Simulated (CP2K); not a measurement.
# CdO2 (P-3m1) in CP2K: reference runs

How does CdO2 come out in PBEsol? The cell is run as given and disturbed.

Everything below comes from runs of CP2K 2026.2. Logs are shortened: lines on timing, memory, paths and dates and some standing lists are left out, and cuts for length are marked.

## 1. The crystal as given

The structure is trigonal, space group P-3m1 (No. 164). The conventional cell has a = 3.476 Å, b = 3.476 Å, c = 4.148 Å, α = 90.00°, β = 90.00°, γ = 120.00°. Cd (site symmetry -3m) is surrounded by 6 O at 2.25 Å. O (site symmetry 3m) has 3 Cd at 2.25 Å as nearest neighbours.

The cell comes from a database or a generator and needn't be the stable form of this composition.

## 2. Single point, PBEsol

cdo2_scf.inp reads:

```
&GLOBAL
  PROJECT cdo2_scf
  RUN_TYPE ENERGY_FORCE
  PRINT_LEVEL LOW
&END GLOBAL
&FORCE_EVAL
  METHOD QS
  STRESS_TENSOR ANALYTICAL
  &DFT
    BASIS_SET_FILE_NAME BASIS_MOLOPT_UZH
    POTENTIAL_FILE_NAME POTENTIAL_UZH
    &MGRID
      CUTOFF 600
      REL_CUTOFF 60
      NGRIDS 4
    &END MGRID
    &QS
      METHOD GPW
      EPS_DEFAULT 1.0E-10
    &END QS
    &KPOINTS
      SCHEME MONKHORST-PACK 9 9 7
      GAMMA_CENTERED T
      SYMMETRY T
      SYMMETRY_BACKEND SPGLIB
    &END KPOINTS
    &SCF
      SCF_GUESS ATOMIC
      EPS_SCF 1.0E-6
      MAX_SCF 100
      ADDED_MOS 12
      CHOLESKY OFF
      EPS_EIGVAL 1.0E-7
      &DIAGONALIZATION ON
        ALGORITHM STANDARD
      &END DIAGONALIZATION
      &MIXING ON
        METHOD BROYDEN_MIXING
        ALPHA 0.4
        BETA 1.5
        NBUFFER 8
      &END MIXING
      &SMEAR ON
        METHOD FERMI_DIRAC
        ELECTRONIC_TEMPERATURE [K] 580.226
      &END SMEAR
    &END SCF
    &XC
      &XC_FUNCTIONAL
        &GGA_X_PBE_SOL
        &END GGA_X_PBE_SOL
        &GGA_C_PBE_SOL
        &END GGA_C_PBE_SOL
      &END XC_FUNCTIONAL
    &END XC
    &PRINT
      &KPOINTS ON
      &END KPOINTS
      &MULLIKEN ON
      &END MULLIKEN
      &MO ON
        ENERGIES T
        OCCUPATION_NUMBERS T
        &EACH
          QS_SCF 0
        &END EACH
        ADD_LAST NUMERIC
      &END MO
      &LOWDIN ON
      &END LOWDIN
      &HIRSHFELD ON
        SHAPE_FUNCTION DENSITY
      &END HIRSHFELD
      &E_DENSITY_CUBE ON
        STRIDE 2
      &END E_DENSITY_CUBE
      &V_HARTREE_CUBE ON
        STRIDE 2
      &END V_HARTREE_CUBE
      &ELF_CUBE ON
        STRIDE 2
      &END ELF_CUBE
    &END PRINT
  &END DFT
  &SUBSYS
    &CELL
      A 3.4762295762 0.0000000000 0.0000000000
      B -1.7381147881 3.0105031223 0.0000000000
      C 0.0000000000 0.0000000000 4.1480760000
      PERIODIC XYZ
    &END CELL
    &COORD
      Cd  0.0000000000 0.0000000000 0.0000000000
      O   -0.0000000002 2.0070020816 1.0130389726
      O   1.7381147883 1.0035010407 3.1350370274
    &END COORD
    &KIND Cd
      BASIS_SET TZVP-MOLOPT-PBE-GTH-q12
      POTENTIAL GTH-PBE-q12
    &END KIND
    &KIND O
      BASIS_SET TZVP-MOLOPT-PBE-GTH-q6
      POTENTIAL GTH-PBE-q6
    &END KIND
    &PRINT
      &ATOMIC_COORDINATES ON
      &END ATOMIC_COORDINATES
      &CELL ON
      &END CELL
    &END PRINT
  &END SUBSYS
  &PRINT
    &FORCES ON
    &END FORCES
    &STRESS_TENSOR ON
    &END STRESS_TENSOR
  &END PRINT
&END FORCE_EVAL
```

Potentials or basis: POTENTIAL_UZH Cd GTH-PBE-q12, O GTH-PBE-q6; TZVP-MOLOPT-PBE-GTH basis.

Run with:

```
$ OMP_NUM_THREADS=1 cp2k.psmp -i cdo2_scf.inp -o cdo2_scf.out
```

cdo2_scf.out:

```text

 CP2K| version string:                                       CP2K version 2026.2
 CP2K| Input file name                                              cdo2_scf.inp

 GLOBAL| Force Environment number                                              1
 GLOBAL| Basis set file name                                    BASIS_MOLOPT_UZH
 GLOBAL| Potential file name                                       POTENTIAL_UZH
 GLOBAL| MM Potential file name                                     MM_POTENTIAL
 GLOBAL| Coordinate file name                                      __STD_INPUT__
 GLOBAL| Method name                                                        CP2K
 GLOBAL| Project name                                                   cdo2_scf
 GLOBAL| Run type                                                   ENERGY_FORCE
 GLOBAL| FFT library                                                       FFTW3
[... 8 lines left out ...]
 GLOBAL| CPU model name                                                  UNKNOWN

 CELL| Volume [angstrom^3]:                                            43.410445
 CELL| Vector a [angstrom]:       3.476     0.000     0.000   |a| =     3.476230
 CELL| Vector b [angstrom]:      -1.738     3.011     0.000   |b| =     3.476230
 CELL| Vector c [angstrom]:       0.000     0.000     4.148   |c| =     4.148076
 CELL| Angle (b,c), alpha [degree]:                                    90.000000
 CELL| Angle (a,c), beta  [degree]:                                    90.000000
 CELL| Angle (a,b), gamma [degree]:                                   120.000000
 CELL| Numerically orthorhombic:                                              NO
 CELL| Periodicity                                                           XYZ

 CELL_REF| Volume [angstrom^3]:                                        43.410445
 CELL_REF| Vector a [angstrom     3.476     0.000     0.000   |a| =     3.476230
 CELL_REF| Vector b [angstrom    -1.738     3.011     0.000   |b| =     3.476230
 CELL_REF| Vector c [angstrom     0.000     0.000     4.148   |c| =     4.148076
 CELL_REF| Angle (b,c), alpha [degree]:                                90.000000
 CELL_REF| Angle (a,c), beta  [degree]:                                90.000000
 CELL_REF| Angle (a,b), gamma [degree]:                               120.000000
 CELL_REF| Numerically orthorhombic:                                          NO
 CELL_REF| Periodicity                                                       XYZ
[... 9 lines left out ...]
 TOTAL NUMBERS AND MAXIMUM NUMBERS

  Total number of            - Atomic kinds:                                   2
                             - Atoms:                                          3
                             - Shell sets:                                     3
                             - Shells:                                        24
                             - Primitive Cartesian functions:                 15
                             - Cartesian basis functions:                     76
                             - Spherical basis functions:                     68

  Maximum angular momentum of- Orbital basis functions:                        3
                             - Local part of the GTH pseudopotential:          2
                             - Non-local part of the GTH pseudopotential:      4

 MODULE QUICKSTEP: ATOMIC COORDINATES IN ANGSTROM

   Atom Kind Element         X             Y             Z       Z(eff)     Mass
      1    1 Cd   48      0.000000      0.000000      0.000000  12.0000 112.4110
      2    2 O     8     -0.000000      2.007002      1.013039   6.0000  15.9994
      3    2 O     8      1.738115      1.003501      3.135037   6.0000  15.9994

 SCF PARAMETERS         Density guess:                                    ATOMIC
                        --------------------------------------------------------
                        max_scf:                                             100
[... 7 lines left out ...]
                        --------------------------------------------------------
                        level_shift [a.u.]:                             0.000000
                        added MOs                                        12    0
                        --------------------------------------------------------
                        Mixing method:                            BROYDEN_MIXING
                                                charge density mixing in g-space
                        --------------------------------------------------------
                        Smear method:                                FERMI_DIRAC
                        Electronic temperature [K]:                        580.2
                        Electronic temperature [a.u.]:                  1.84E-03
                        Accuracy threshold:                             1.00E-10
                        --------------------------------------------------------
                        No outer SCF

 *******************************************************************************
                                    Kpoints
[... 60 lines left out ...]
 Number of orbital functions:                                                 68
 Number of independent orbital functions:                                     68

 SCF WAVEFUNCTION OPTIMIZATION

  Step     Update method      Time    Convergence         Total energy    Change
  ------------------------------------------------------------------------------
     1 NoMix/Diag. 0.40E+00    2.9     1.57567470       -77.8135425643 -7.78E+01
     2 Broy./Diag. 0.40E+00    2.5     0.21213748       -77.0636518505  7.50E-01
     3 Broy./Diag. 0.40E+00    2.6     0.06274374       -77.8674740634 -8.04E-01
     4 Broy./Diag. 0.40E+00    2.5     0.03469469       -77.8334037850  3.41E-02
     5 Broy./Diag. 0.40E+00    2.5     0.01118666       -77.8473834030 -1.40E-02
     6 Broy./Diag. 0.40E+00    2.5     0.00656839       -77.8115446252  3.58E-02
     7 Broy./Diag. 0.40E+00    2.5     0.00266932       -77.8008912205  1.07E-02
     8 Broy./Diag. 0.40E+00    2.5     0.00188511       -77.8049848448 -4.09E-03
     9 Broy./Diag. 0.40E+00    2.5     0.00047736       -77.8000727784  4.91E-03
    10 Broy./Diag. 0.40E+00    2.6     0.00032503       -77.7974753418  2.60E-03
    11 Broy./Diag. 0.40E+00    2.6     0.00028048       -77.7978996801 -4.24E-04
    12 Broy./Diag. 0.40E+00    2.5     0.00010026       -77.7984230714 -5.23E-04
    13 Broy./Diag. 0.40E+00    2.5     0.00004586       -77.7983350472  8.80E-05
    14 Broy./Diag. 0.40E+00    2.5     0.00001997       -77.7980936316  2.41E-04
    15 Broy./Diag. 0.40E+00    2.5     0.00001178       -77.7980155014  7.81E-05
    16 Broy./Diag. 0.40E+00    2.6     0.00000208       -77.7980637767 -4.83E-05
    17 Broy./Diag. 0.40E+00    2.6     0.00000173       -77.7980628452  9.31E-07
    18 Broy./Diag. 0.40E+00    2.6     0.00000029       -77.7980619013  9.44E-07

  *** SCF run converged in    18 steps ***

  Electronic density on regular grids:        -23.9999999966        0.0000000034
  Core density on regular grids:               23.9999999983       -0.0000000017
  Total charge density on r-space grids:        0.0000000017
  Total charge density g-space grids:           0.0000000017

  Overlap energy of the core charge distribution:               0.00000000017104
  Self energy of the core charge distribution:               -156.94086053955277
  Core Hamiltonian energy:                                     47.06812535081768
  Hartree energy:                                              45.28910454706771
  Exchange-correlation energy:                                -13.21297715852527
  Electronic entropic energy:                                  -0.00145410109664
  Fermi energy:                                                 0.08513275998903

  Total energy:                                               -77.79806190128745
  Total energy (extrapolated to T->0):                        -77.79733485073913

 MO| EIGENVALUES AND OCCUPATION NUMBERS FOR K POINT 1
 MO|
 MO|  Index      Eigenvalue [a.u.]        Eigenvalue [eV]             Occupation
 MO|      1              -0.516665             -14.059166               2.000000
 MO|      2              -0.512857             -13.955544               2.000000
 MO|      3              -0.171871              -4.676850               2.000000
 MO|      4              -0.168049              -4.572850               2.000000
 MO|      5              -0.144244              -3.925067               2.000000
 MO|      6              -0.142972              -3.890477               2.000000
[... 406 lines left out ...]
 MO|     23               1.014856              27.615628               0.000000
 MO|     24               1.024214              27.870278               0.000000
 MO| Sum:                                                              22.789296
 MO| E(Fermi):            0.085133 a.u.          2.316580 eV

 [... the levels of further k-points ...]

 The electron density is written in Cube    file format to the file:

 cdo2_scf-ELECTRON_DENSITY-1_0.cube

 !-----------------------------------------------------------------------------!
                     Mulliken Population Analysis

 #  Atom  Element  Kind  Atomic population                           Net charge
       1     Cd       1         10.639226                              1.360774
       2     O        2          6.680388                             -0.680388
       3     O        2          6.680386                             -0.680386
 # Total charge                             24.000000                  0.000000

 !-----------------------------------------------------------------------------!

 !-----------------------------------------------------------------------------!
                           Hirshfeld Charges

  #Atom  Element  Kind  Ref Charge     Population                    Net charge
      1       Cd     1      12.000         11.566                         0.434
      2       O      2       6.000          6.217                        -0.217
      3       O      2       6.000          6.217                        -0.217

  Total Charge                                                           -0.000
 !-----------------------------------------------------------------------------!

 LOWDIN POPULATION ANALYSIS

 #  Atom  Element  Kind  Atomic population                           Net charge
       1     Cd       1         13.049862                             -1.049862
       2     O        2          5.475069                              0.524931
       3     O        2          5.475069                              0.524931
 # Total charge                             24.000000                 -0.000000

               ----- ELF is computed on the real space grid -----

 ELF is written in Cube    file format to the file:

 cdo2_scf-ELF_S1-1_0.cube

 ENERGY| Total FORCE_EVAL ( QS ) energy [hartree]            -77.798065036407252

 FORCES| Atomic forces [hartree/bohr]
 FORCES|   Atom     x               y               z               |f|
 FORCES|      1 -1.23173166E-09 -1.96618151E-09  2.67668991E-08   2.68672648E-08
 FORCES|      2  2.60658849E-09 -1.72179846E-08 -2.17610836E-03   2.17610836E-03
 FORCES|      3 -1.35366070E-09  1.91627450E-08  2.17608278E-03   2.17608278E-03
 FORCES| Sum     2.11961244E-11 -2.14210575E-11  1.18455483E-09
 FORCES| Total atomic force                                       1.18493809E-09

 STRESS| Analytical stress tensor [bar]
 STRESS|                        x                   y                   z
 STRESS|      x       -8.96349184321E+04  -3.27589835093E+00   4.02327979861E-02
 STRESS|      y       -3.27589835093E+00  -8.96389269580E+04  -2.36176774821E-01
 STRESS|      z        4.02327979861E-02  -2.36176774821E-01  -8.41320681828E+04
 STRESS| 1/3 Trace                                            -8.78019711910E+04
 STRESS| Determinant                                          -6.75982481732E+14

 STRESS| Eigenvectors and eigenvalues of the analytical stress tensor [bar]
 STRESS|                        1                   2                   3
 STRESS| Eigenvalues  -8.96407630893E+04  -8.96330823112E+04  -8.41320681724E+04
 STRESS|      x           0.488932134571      0.872321825779      0.000007336799
 STRESS|      y           0.872321825154     -0.488932133860     -0.000042892113
 STRESS|      z           0.000033828529     -0.000027371383      0.999999999053
```

Run time: 57 s. Hardware: 1 thread of Arm Neoverse V1, shared host; peak memory 0.34 GiB.

Results:

```
Free energy            : -2116.9930 eV
Pressure               : -8.8 GPa
Largest force          : 0.112 eV/Å
Band gap on the k mesh : none (metal or under the smearing width)
Mulliken charges       : Cd +1.36; O -0.68 e
Hirshfeld charges      : Cd +0.43; O -0.22 e
```

Forces on the atoms (eV/Å):
```
Cd   0.000  0.000  0.000
O    0.000  0.000 -0.112
O    0.000  0.000  0.112
```

Caveat: Mulliken charges move with the basis; the potentials were made for another functional, which shifts forces and pressure; the basis of atomic orbitals isn't converged, which shifts pressures, moduli and gaps.

[end of part 1 of 2]
